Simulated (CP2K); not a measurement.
# IPEA1-xTB run of CH7GaN2 (SMILES [H]/N=[CH]\[GaH2-][NH3+])

Aim: the vertical ionisation energy of CH7GaN2 at IPEA1-xTB, from 2 runs. 

The calculation is run with CP2K 2026.2.

5 further runs of the same task are left out: 2 that didn't finish, 3 set aside as unsound or not needed.

### 1 Starting point

The species is CH7GaN2 (11 atoms), meant as a singlet with charge 0. As SMILES, `[H]/N=[CH]\[GaH2-][NH3+]`. The shape comes from GFN2-xTB, which is rough for such elements, and wasn't checked as a minimum. This is one conformer, not always the lowest.

Bond lengths: N1–C2 1.268 Å, C2–Ga3 2.033 Å, Ga3–N4 2.192 Å, N1–H5 1.029 Å, C2–H6 1.099 Å, Ga3–H7 1.568 Å, Ga3–H8 1.566 Å, N4–H9 1.019 Å, N4–H10 1.020 Å, N4–H11 1.019 Å. Some angles: N1–C2–Ga3 123.4°, C2–Ga3–N4 102.2°, N1–C2–H6 113.1°, Ga3–C2–H6 123.5°, C2–N1–H5 113.4°, C2–Ga3–H7 114.2°, C2–Ga3–H8 122.0°, N4–Ga3–H7 95.1°, N4–Ga3–H8 95.3°, Ga3–N4–H9 112.2°.

### 2 A single-point energy at IPEA1-xTB

molecule.xyz reads:

```xyz
11

N      0.001710     2.500560    -0.046730
C     -0.362070     1.526530     0.678880
Ga     0.620310    -0.252820     0.737680
N     -0.437750    -1.414910    -0.790900
H      0.872620     2.320540    -0.565240
H     -1.282880     1.729820     1.243090
H      1.995920    -0.253080    -0.015780
H      0.393850    -1.289100     1.890340
H     -0.432160    -0.952910    -1.699550
H      0.037570    -2.311180    -0.893120
H     -1.407110    -1.603450    -0.538650
```

molecule.inp reads:

```
&GLOBAL
  PROJECT_NAME molecule
  RUN_TYPE ENERGY
  PRINT_LEVEL MEDIUM
&END
&FORCE_EVAL
  METHOD Quickstep
  &DFT
    # Quickstep
    &QS
      METHOD XTB
      EPS_DEFAULT 1.0E-10
      &XTB
        GFN_TYPE TBLITE
        &TBLITE
          METHOD IPEA1
        &END
        CHECK_ATOMIC_CHARGES F
      &END
    &END
    &POISSON
      PERIODIC NONE
      POISSON_SOLVER ANALYTIC
    &END
    &SCF
      SCF_GUESS ATOMIC
      EPS_SCF 1.0E-06
      MAX_SCF 150
      ADDED_MOS 2
      &DIAGONALIZATION
        ALGORITHM STANDARD
      &END
      &MIXING
        METHOD DIRECT_P_MIXING
        ALPHA 0.4
      &END
      &SMEAR ON
        METHOD FERMI_DIRAC
        ELECTRONIC_TEMPERATURE [K] 300
      &END
    &END
    # extra output
    &PRINT
      &MOMENTS
        PERIODIC F
        REFERENCE COM
        MAX_MOMENT 1
      &END
      &MO ON
        ENERGIES T
        OCCUPATION_NUMBERS T
        NDIGITS 6
        &EACH
          QS_SCF 0
        &END
        ADD_LAST NUMERIC
      &END
      &HIRSHFELD OFF
      &END
    &END
  &END
  &SUBSYS
    # box in angstrom
    &CELL
      ABC 11.4 12.8 11.6
      PERIODIC NONE
    &END
    &TOPOLOGY
      COORD_FILE_NAME molecule.xyz
      COORD_FILE_FORMAT XYZ
      &CENTER_COORDINATES
      &END
    &END
  &END
&END
```

The run is started by

```sh
OMP_NUM_THREADS=1 cp2k.psmp molecule.inp > molecule.out
```

The program printed:

```text
CP2K| version string:                                       CP2K version 2026.2
 CP2K| Input file name                                              molecule.inp

 GLOBAL| Basis set file name                                           BASIS_SET
 GLOBAL| Potential file name                                           POTENTIAL
 GLOBAL| Coordinate file name                                       molecule.xyz
 GLOBAL| Method name                                                        CP2K
 GLOBAL| Project name                                                   molecule
 GLOBAL| Run type                                                         ENERGY
 GLOBAL| FFT library                                                       FFTW3
 GLOBAL| Diagonalization library                                       ScaLAPACK
 GLOBAL| Global print level                                               MEDIUM
 GLOBAL| Total number of message passing processes                             1
 GLOBAL| Number of threads for this process                                    1
 GLOBAL| CPU model name                                                  UNKNOWN

 CELL| Volume [angstrom^3]:                                          1692.672000
 CELL| Vector a [angstrom]:      11.400     0.000     0.000   |a| =    11.400000
 CELL| Vector b [angstrom]:       0.000    12.800     0.000   |b| =    12.800000
 CELL| Vector c [angstrom]:       0.000     0.000    11.600   |c| =    11.600000
 CELL| Angle (b,c), alpha [degree]:                                    90.000000
 CELL| Angle (a,c), beta  [degree]:                                    90.000000
 CELL| Angle (a,b), gamma [degree]:                                    90.000000
 CELL| Numerically orthorhombic:                                             YES
 CELL| Periodicity                                                          NONE

 GENERATE|  Preliminary Number of Bonds generated:                             0
 GENERATE|  Achieved consistency in connectivity generation.

                  #####   #####        #     #   #     #       #
                 #     # #     #      #    ##### #     #   # #####  ####
                 #     # #           #       #   ###   #       #   #    #
                 #     #  #####     #        #   #  #  #   #   #   ######
                 #   # #       #   #         #   #   # #   #   #   #
                 #    #  #     #  #          #   #  #  # # #   #    #   #
                  #### #  #####  #           #   ###   ##  #   #     ###

                                   IPEA1-xTB
                                 Version 0.0

 xTB| Parameter file                                             xTB1_parameters
 xTB| Basis expansion STO-NG                                                   6
 xTB| Basis expansion STO-NG for Hydrogen                                      4
 xTB| Repulsive pair potential accuracy                               0.1000E-09
 xTB| Repulsive enhancement factor                                      0.000000
 xTB| Halogen interaction potential                                            T
 xTB| Halogen interaction potential cutoff radius                         20.000
 xTB| Nonbonded interactions                                                   F
 xTB| vdW potential type:                                              DFTD3(BJ)
 xTB| D3 Dispersion: Parameter                                         dftd3.dat
 xTB| Huckel constants ks kp kd                        1.850     2.250     2.000
 xTB| Huckel constants ksp k2sh                                  2.080     2.850
 xTB| Mataga-Nishimoto exponent                                            2.000
 xTB| Repulsion potential exponent                                         1.500
 xTB| Coordination number scaling kcn(s) kcn(p) kc     0.006    -0.003    -0.005
 xTB| Electronegativity scaling                                           -0.007
 xTB| Halogen potential scaling kxr kx2                          1.300     0.440
 xTB| SCC mixer:                                                       AUTO
 xTB| tblite accuracy:                                                 1.000E+00
 xTB| tblite SCC mixer damping:                                            0.400
 xTB| tblite SCC mixer iterations:                                           250
 xTB| tblite SCC mixer memory:                                               250
 xTB| tblite SCC mixer solver:                                         GVD
 xTB| tblite SCC mixer omega0:                                         1.000E-02
 xTB| tblite SCC mixer min weight:                                     1.000E+00
 xTB| tblite SCC mixer max weight:                                     1.000E+05
 xTB| tblite SCC mixer weight factor:                                  1.000E-02

 ATOMIC KIND INFORMATION

  1. Atomic kind: N                                     Number of atoms:       2

     Orbital Basis Set                                                 N _STO-9G

       Number of orbital shell sets:                                           3
       Number of orbital shells:                                               3
       Number of primitive Cartesian functions:                               21
       Number of Cartesian basis functions:                                    5
       Number of spherical basis functions:                                    5
       Norm type:                                                              3

     AE Potential information for                                       Nitrogen
       Gaussian exponent of the core charge distribution:               3.555556
       Electronic configuration (s p d ...):                       2   3   0   0

[... 93 lines left out ...]
 PW_GRID| Information for grid number                                          1
 PW_GRID| Cutoff [a.u.]                                                      1.0
 PW_GRID| spherical cutoff:                                                   NO
 PW_GRID|   Bounds   1             -4       4                Points:           9
 PW_GRID|   Bounds   2             -6       5                Points:          12
 PW_GRID|   Bounds   3             -4       4                Points:           9
 PW_GRID| Volume element (a.u.^3)   11.75         Volume (a.u.^3)     11422.7170
 PW_GRID| Grid span                                                    FULLSPACE

 POISSON| Solver                                                        ANALYTIC
 POISSON| Periodicity                                                       NONE

 Extrapolation method: initial_guess

 Number of electrons:                                                         24
 Number of occupied orbitals:                                                 12
 Number of molecular orbitals:                                                38

 Number of orbital functions:                                                 38
 Number of independent orbital functions:                                     38

 SCF WAVEFUNCTION OPTIMIZATION

  Step     Update method      Time    Convergence         Total energy    Change
  ------------------------------------------------------------------------------
     1 TBLite/Diag 0.40E+00    0.0     1.37626555       -13.0130119135 -1.30E+01
     2 TBLite/Diag 0.40E+00    0.0     1.59275628        -8.4178301736  4.60E+00
     3 TBLite/Diag 0.40E+00    0.0     1.31116617       -15.0740678886 -6.66E+00
     4 TBLite/Diag 0.40E+00    0.0     0.16094471       -15.3278718046 -2.54E-01
     5 TBLite/Diag 0.40E+00    0.0     0.10034989       -15.3915612797 -6.37E-02
     6 TBLite/Diag 0.40E+00    0.0     0.04024412       -15.4027510931 -1.12E-02
     7 TBLite/Diag 0.40E+00    0.0     0.03478049       -15.4057295209 -2.98E-03
     8 TBLite/Diag 0.40E+00    0.0     0.00620399       -15.4056751507  5.44E-05
     9 TBLite/Diag 0.40E+00    0.0     0.00833454       -15.4057262568 -5.11E-05
    10 TBLite/Diag 0.40E+00    0.0     0.00295327       -15.4057464147 -2.02E-05
    11 TBLite/Diag 0.40E+00    0.0     0.00039909       -15.4057462521  1.63E-07
    12 TBLite/Diag 0.40E+00    0.0     0.00026942       -15.4057464920 -2.40E-07
    13 TBLite/Diag 0.40E+00    0.0     0.00006146       -15.4057464970 -5.02E-09
    14 TBLite/Diag 0.40E+00    0.0     0.00001361       -15.4057464975 -5.13E-10
    15 TBLite/Diag 0.40E+00    0.0     0.00000082       -15.4057464975 -2.75E-12

  *** SCF run converged in    15 steps ***

  Core Hamiltonian energy:                                    -15.66354093089525
  Repulsive potential energy:                                   0.21206946547643
  Electrostatic energy:                                         0.04884294366513
  Self-consistent dispersion energy:                            0.00000000000000
  Non-self consistent dispersion energy:                       -0.00311797578720
  Correction for halogen bonding:                               0.00000000000000
  Electronic entropic energy:                                  -0.00000000000000
  Fermi energy:                                                -0.31384599125244

  Total energy:                                               -15.40574649754089
  Total energy (extrapolated to T->0):                        -15.40574649754089

 MULLIKEN POPULATION ANALYSIS

  # Atom   Element   Kind        Atomic population                    Net charge
       1     N          1                 5.300028                     -0.300028
       4     N          1                 5.268733                     -0.268733
       2     C          2                 3.975884                      0.024116
[... 7 lines of this table left out ...]
      11     H          4                 0.803797                      0.196203
 # Total charge                          24.000000                      0.000000

 TB_DIPOLE| Dipole type                                             non-periodic
 TB_DIPOLE| Ref. Point [Bohr]      10.74855579      12.13429881      11.54493116
 TB_DIPOLE| Moment [a.u.]          -0.72499143      -1.46435557      -1.13618530
 TB_DIPOLE| Moment [Debye]         -1.84274423      -3.72202025      -2.88789470
 TB_DIPOLE| Derivative [a.u.]       0.00000000       0.00000000       0.00000000

 MO| EIGENVALUES AND OCCUPATION NUMBERS
 MO|
 MO|  Index      Eigenvalue [a.u.]        Eigenvalue [eV]             Occupation
 MO|      1              -0.978291             -26.620664               2.000000
 MO|      2              -0.926476             -25.210685               2.000000
 MO|      3              -0.700871             -19.071683               2.000000
[... 34 lines of this table left out ...]
 MO|     38              49.378375            1343.653921               0.000000
 MO| Sum:                                                              24.000000
 MO| E(Fermi):           -0.313846 a.u.         -8.540184 eV
 MO| Band gap:            0.108998 a.u.          2.965983 eV

 ENERGY| Total FORCE_EVAL ( QS ) energy [hartree]            -15.405746497540889

 MEMORY| Estimated peak process memory [MiB]                                 143

 -------------------------------------------------------------------------------
 ----                             MULTIGRID INFO                            ----
 -------------------------------------------------------------------------------
 total grid count     :          4830              cutoff [a.u.]            1.00

 -------------------------------------------------------------------------------
 -                                                                             -
 -                                T I M I N G                                  -
 -                                                                             -
 -------------------------------------------------------------------------------
 SUBROUTINE                       CALLS  ASD         SELF TIME        TOTAL TIME
                                MAXIMUM       AVERAGE  MAXIMUM  AVERAGE  MAXIMUM
 CP2K                                 1  1.0    0.003    0.003    0.053    0.053
 qs_energies                          1  2.0    0.000    0.000    0.038    0.038
 scf_env_do_scf                       1  3.0    0.000    0.000    0.033    0.033
 scf_env_do_scf_inner_loop           15  4.0    0.002    0.002    0.033    0.033
 qs_scf_new_mos                      15  5.0    0.000    0.000    0.027    0.027
 calculate_dm_sparse                 16  6.0    0.000    0.000    0.014    0.014
 cp_dbcsr_plus_fm_fm_t               16  7.0    0.000    0.000    0.014    0.014
 dbcsr_multiply_generic              16  8.0    0.001    0.001    0.010    0.010
 qs_init_subsys                       1  2.0    0.002    0.002    0.008    0.008
 eigensolver                         16  6.0    0.001    0.001    0.006    0.006
 copy_dbcsr_to_fm                    31  6.4    0.000    0.000    0.006    0.006
 dbcsr_complete_redistribute         63  8.2    0.003    0.003    0.005    0.005
 make_m2s                            32  9.0    0.000    0.000    0.005    0.005
 qs_diis_b_step                      14  6.0    0.000    0.000    0.004    0.004
 cp_fm_syevd                         16  7.0    0.004    0.004    0.004    0.004
 -------------------------------------------------------------------------------

 -------------------------------------------------------------------------------
```

Run time: 0.42 s. Hardware: 1 thread of Arm Neoverse N1, shared host; peak memory 0.14 GiB.

(Continued in part 2 of 2.)
